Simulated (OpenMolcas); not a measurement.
# Fe²⁺ among point charges: CASSCF and CASPT2 levels and susceptibility, part 2 of 2

How does a field of 6 point charges split the states of Fe²⁺, and what χT follows?

OpenMolcas 26.06; ANO-RCC-VDZP, DKH2, active space 6 electrons in 5 orbitals (3d), orbitals: per spin and parity. Surroundings: 6 point charges of -1.5 e arranged as an octahedron (Oh), 2.07 Å from the ion. The steps go on from the part before.

### Step 7. CASPT2: IPEA 0.25, imaginary shift 0.1 (closed shells correlated: 3s 3p)

a.inp

```
>>> COPY JOB001 $Project.JobIph
&CASPT2
Multistate=5 1 2 3 4 5
NoMult
Frozen=2 3
IPEA=0.25
Imaginary=0.1
MaxIter=60
WThr=0.0 0.3 0.05
PrWF=0.5
NoMix
>>> COPY JOB002 $Project.JobIph
&CASPT2
Multistate=45 1 2 3 4 5 6 7 8 9 10 11 12 13 14 15 16 17 18 19 20 21 22
23 24 25 26 27 28 29 30 31 32 33 34 35 36 37 38 39 40 41 42 43 44 45
NoMult
Frozen=2 3
IPEA=0.25
Imaginary=0.1
MaxIter=60
WThr=0.0 0.3 0.05
PrWF=0.5
NoMix
>>> COPY JOB003 $Project.JobIph
&CASPT2
Multistate=50 1 2 3 4 5 6 7 8 9 10 11 12 13 14 15 16 17 18 19 20 21 22
23 24 25 26 27 28 29 30 31 32 33 34 35 36 37 38 39 40 41 42 43 44 45 46
47 48 49 50
NoMult
Frozen=2 3
IPEA=0.25
Imaginary=0.1
MaxIter=60
WThr=0.0 0.3 0.05
PrWF=0.5
NoMix
```

Launch:

```
$ OMP_NUM_THREADS=1 MOLCAS_MEM=1689 MOLCAS_PROJECT=a pymolcas a.inp > a.log
```

The log of the run:

```text
Orbital specifications:
      -----------------------

      Symmetry species                           1   2
                                                ag  au
      Frozen orbitals                            2   3
      Inactive orbitals                          1   3
      Active orbitals                            5   0
      Secondary orbitals                         7  13
      Deleted orbitals                           0   0
      Number of basis functions                 15  19
Type of calculation                        SS-CASPT2
      Fock operator                              state-specific
      IPEA shift                                 0.25
      Real shift                                 0.00
      Imaginary shift                            0.10
      The input orbitals will be transformed to quasi-canonical
Reference energy:       -1275.1307359397
      E2 (Non-variational):      -0.3398483967
      Shift correction:          -0.0001586623
      E2 (Variational):          -0.3400070590
      Total energy:           -1275.4707429986
      Residual norm:              0.0000004842
      Reference weight:           0.94099
      Contributions to the CASPT2 correlation energy
      Active & Virtual Only:         -0.1107716482
      One Inactive Excited:          -0.1574469787
      Two Inactive Excited:          -0.0716297697
Reference energy:       -1275.1307359397
      E2 (Non-variational):      -0.3398476913
      Shift correction:          -0.0001586479
      E2 (Variational):          -0.3400063392
      Total energy:           -1275.4707422789
      Residual norm:              0.0000004849
      Reference weight:           0.94099
      Contributions to the CASPT2 correlation energy
      Active & Virtual Only:         -0.1107711903
      One Inactive Excited:          -0.1574467353
      Two Inactive Excited:          -0.0716297657
::    CASPT2 Root  1     Total energy:  -1275.47074300
::    CASPT2 Root  2     Total energy:  -1275.47074228
::    CASPT2 Root  3     Total energy:  -1275.47074136
::    CASPT2 Root  4     Total energy:  -1275.44671270
::    CASPT2 Root  5     Total energy:  -1275.44670938
Orbital specifications:
      -----------------------

      Symmetry species                           1   2
                                                ag  au
      Frozen orbitals                            2   3
      Inactive orbitals                          1   3
      Active orbitals                            5   0
      Secondary orbitals                         7  13
      Deleted orbitals                           0   0
      Number of basis functions                 15  19
Type of calculation                        SS-CASPT2
      Fock operator                              state-specific
      IPEA shift                                 0.25
      Real shift                                 0.00
      Imaginary shift                            0.10
      The input orbitals will be transformed to quasi-canonical
Reference energy:       -1275.0368624061
      E2 (Non-variational):      -0.3474275127
      Shift correction:          -0.0001577525
      E2 (Variational):          -0.3475852652
      Total energy:           -1275.3844476713
      Residual norm:              0.0000005232
      Reference weight:           0.94017
      Contributions to the CASPT2 correlation energy
      Active & Virtual Only:         -0.1130669095
      One Inactive Excited:          -0.1636944379
      Two Inactive Excited:          -0.0706661653
Reference energy:       -1275.0368624061
      E2 (Non-variational):      -0.3474003402
      Shift correction:          -0.0001577026
      E2 (Variational):          -0.3475580428
      Total energy:           -1275.3844204489
      Residual norm:              0.0000005239
      Reference weight:           0.94018
      Contributions to the CASPT2 correlation energy
      Active & Virtual Only:         -0.1130546818
      One Inactive Excited:          -0.1636821770
      Two Inactive Excited:          -0.0706634814
::    CASPT2 Root  1     Total energy:  -1275.38444767
::    CASPT2 Root  2     Total energy:  -1275.38442045
::    CASPT2 Root  3     Total energy:  -1275.38266726
::    CASPT2 Root  4     Total energy:  -1275.37826102
::    CASPT2 Root  5     Total energy:  -1275.37718123
::    CASPT2 Root  6     Total energy:  -1275.37710775
::    CASPT2 Root  7     Total energy:  -1275.37210745
::    CASPT2 Root  8     Total energy:  -1275.37263872
::    CASPT2 Root  9     Total energy:  -1275.37283971
::    CASPT2 Root 10     Total energy:  -1275.36411447
::    CASPT2 Root 11     Total energy:  -1275.36370477
::    CASPT2 Root 12     Total energy:  -1275.36792225
::    CASPT2 Root 13     Total energy:  -1275.36796373
::    CASPT2 Root 14     Total energy:  -1275.36761892
::    CASPT2 Root 15     Total energy:  -1275.36209716
::    CASPT2 Root 16     Total energy:  -1275.36196428
::    CASPT2 Root 17     Total energy:  -1275.36200927
::    CASPT2 Root 18     Total energy:  -1275.35627160
::    CASPT2 Root 19     Total energy:  -1275.35050892
::    CASPT2 Root 20     Total energy:  -1275.34937572
::    CASPT2 Root 21     Total energy:  -1275.34939122
::    CASPT2 Root 22     Total energy:  -1275.35325702
::    CASPT2 Root 23     Total energy:  -1275.35326511
::    CASPT2 Root 24     Total energy:  -1275.35350553
::    CASPT2 Root 25     Total energy:  -1275.34194920
::    CASPT2 Root 26     Total energy:  -1275.34215660
::    CASPT2 Root 27     Total energy:  -1275.33430960
::    CASPT2 Root 28     Total energy:  -1275.32616904
::    CASPT2 Root 29     Total energy:  -1275.32616836
::    CASPT2 Root 30     Total energy:  -1275.32617110
Orbital specifications:
      -----------------------

      Symmetry species                           1   2
                                                ag  au
      Frozen orbitals                            2   3
      Inactive orbitals                          1   3
      Active orbitals                            5   0
      Secondary orbitals                         7  13
      Deleted orbitals                           0   0
      Number of basis functions                 15  19
Type of calculation                        SS-CASPT2
      Fock operator                              state-specific
      IPEA shift                                 0.25
      Real shift                                 0.00
      Imaginary shift                            0.10
      The input orbitals will be transformed to quasi-canonical
Reference energy:       -1274.9993924256
      E2 (Non-variational):      -0.3434287758
      Shift correction:          -0.0001387945
      E2 (Variational):          -0.3435675703
      Total energy:           -1275.3429599959
      Residual norm:              0.0000000957
      Reference weight:           0.94336
      Contributions to the CASPT2 correlation energy
      Active & Virtual Only:         -0.1115644581
      One Inactive Excited:          -0.1611121854
      Two Inactive Excited:          -0.0707521322
Reference energy:       -1274.9897771033
      E2 (Non-variational):      -0.3480932174
      Shift correction:          -0.0001555183
      E2 (Variational):          -0.3482487358
      Total energy:           -1275.3380258390
      Residual norm:              0.0000003995
      Reference weight:           0.94038
      Contributions to the CASPT2 correlation energy
      Active & Virtual Only:         -0.1126260937
      One Inactive Excited:          -0.1670289943
      Two Inactive Excited:          -0.0684381294
::    CASPT2 Root  1     Total energy:  -1275.34296000
::    CASPT2 Root  2     Total energy:  -1275.33802584
::    CASPT2 Root  3     Total energy:  -1275.33910730
::    CASPT2 Root  4     Total energy:  -1275.33721953
::    CASPT2 Root  5     Total energy:  -1275.32820982
::    CASPT2 Root  6     Total energy:  -1275.32820651
::    CASPT2 Root  7     Total energy:  -1275.32824315
::    CASPT2 Root  8     Total energy:  -1275.32215127
::    CASPT2 Root  9     Total energy:  -1275.32176676
::    CASPT2 Root 10     Total energy:  -1275.32311804
::    CASPT2 Root 11     Total energy:  -1275.31366157
::    CASPT2 Root 12     Total energy:  -1275.31345841
::    CASPT2 Root 13     Total energy:  -1275.31401811
::    CASPT2 Root 14     Total energy:  -1275.31384363
::    CASPT2 Root 15     Total energy:  -1275.31592207
::    CASPT2 Root 16     Total energy:  -1275.31688181
::    CASPT2 Root 17     Total energy:  -1275.31595318
::    CASPT2 Root 18     Total energy:  -1275.30348731
::    CASPT2 Root 19     Total energy:  -1275.30325494
::    CASPT2 Root 20     Total energy:  -1275.29893477
::    CASPT2 Root 21     Total energy:  -1275.29891361
::    CASPT2 Root 22     Total energy:  -1275.29906155
::    CASPT2 Root 23     Total energy:  -1275.29151421
::    CASPT2 Root 24     Total energy:  -1275.30226040
::    CASPT2 Root 25     Total energy:  -1275.30225880
::    CASPT2 Root 26     Total energy:  -1275.30230383
::    CASPT2 Root 27     Total energy:  -1275.28083144
::    CASPT2 Root 28     Total energy:  -1275.28082539
::    CASPT2 Root 29     Total energy:  -1275.26384074
::    CASPT2 Root 30     Total energy:  -1275.25761054
```

Time for this run: 5.2 s (1 thread of Arm Neoverse V2, shared host).

SS-CASPT2: lowest energy less the reference's lowest, -0.3400 hartree; reference weights 0.929 to 0.943.

Spin-free states, with their symmetry labels:

```csv
state,degeneracy,E (cm-1),free-ion L (%)
5T2,3,0,D (100)
5E,2,5274,D (100)
3T1,3,19072,H (74)
3T2,3,20461,H (87)
3T1,3,21555,H (66)
3T1,3,22586,P (66)
3E,2,23447,H (90)
3T2,3,23861,G (53)
3A2,1,25123,F (100)
3T2,3,25766,F (52)
3T1,3,26553,F (44)
1A1,1,28045,I (54)
3E,2,28244,G (88)
1T1,3,29108,I (71)
3A1,1,29943,G (100)
1T2,3,31280,I (97)
3T1,3,31730,G (62)
1A1,1,32400,G (44)
1E,2,32654,G (64)
3T2,3,32983,D (97)
1T1,3,33907,G (71)
1T2,3,34451,I (84)
1A2,1,34475,I (99)
3E,2,35583,D (97)
```

With spin-orbit coupling:

```tsv
E (cm-1)	Degeneracy	Label	2S+1
0	3	T2	5
190	2	E	5
210	3	T1	5
470	1	A1	5
510	3	T1	5
530	3	T2	5
5610	1	A2	5
5610	3	T2	5
5620	2	E	5
5630	3	T1	5
5640	1	A1	5
19200	2	E	3
19230	3	T2	3
19520	1	A1	3
19530	3	T1	3
20640	1	A2	3
20710	3	T2	3
20800	3	T1	3
20860	2	E	3
21780	2	E	3
21800	3	T1	3
21830	3	T2	3
21870	1	A1	3
22580	2	E	3
```

Powder χT (cm³ K/mol): 3.21 at 2 K, 3.25 at 5 K, 3.31 at 10 K, 3.43 at 20 K, 3.78 at 50 K, 4.16 at 100 K, 4.28 at 150 K, 4.28 at 200 K, 4.24 at 250 K, 4.19 at 300 K.

### Step 8. The methods side by side

A. CASSCF
B. SS-CASPT2, IPEA 0.25, imaginary shift 0.1 (closed shells correlated: 3s 3p)

```csv
method,ground state,first state of that spin (cm-1),first gap with spin-orbit (cm-1),χT at 300 K
A,5T2,5E 4300,186.3,4.24
B,5T2,5E 5274,190.3,4.19
```

### Step 9. Summary of results

What follows sums up all 2 parts.

| quantity | value |
| --- | --- |
| method | SS-CASPT2, IPEA 0.25, imaginary shift 0.1 (closed shells correlated: 3s 3p) |
| spin-free ground state | 5T2, 3-fold in its orbital part |
| first state of the same spin within the active space | 5E at 5270 cm⁻¹ |
| lowest level | 3-fold T2 |
| next level | 190.3 cm⁻¹ |
| χT at 300 K | 4.19 cm³ K/mol |
| effective moment at 300 K | 5.79 μB |

Cost by method:

```csv
method,time of its own steps,time with the reference
A. CASSCF,20 s,20 s
"B. SS-CASPT2, IPEA 0.25, imaginary shift 0.1, +3s 3p",5.2 s,25 s
```

Times are of one thread on a shared host.

**Reading.** The spin-free ground state (5T2) comes to 100 % from free-ion D terms and keeps the highest spin of the shell. χT at 300 K is 4.19, against 3.01 cm³ K/mol for the spin alone, so orbital moment adds to it. An active space of the d shell alone favours high spin; real ions in strong fields can be low spin. CASPT2 does not keep the components of a term degenerate, and the means are used. The field of point charges can differ much from that of real complexes. With metal d orbitals alone active, the gaps between spin states are rough; where two lie within a few thousand cm-1, their order is open. This is an electrostatic model: the charges have no orbitals.
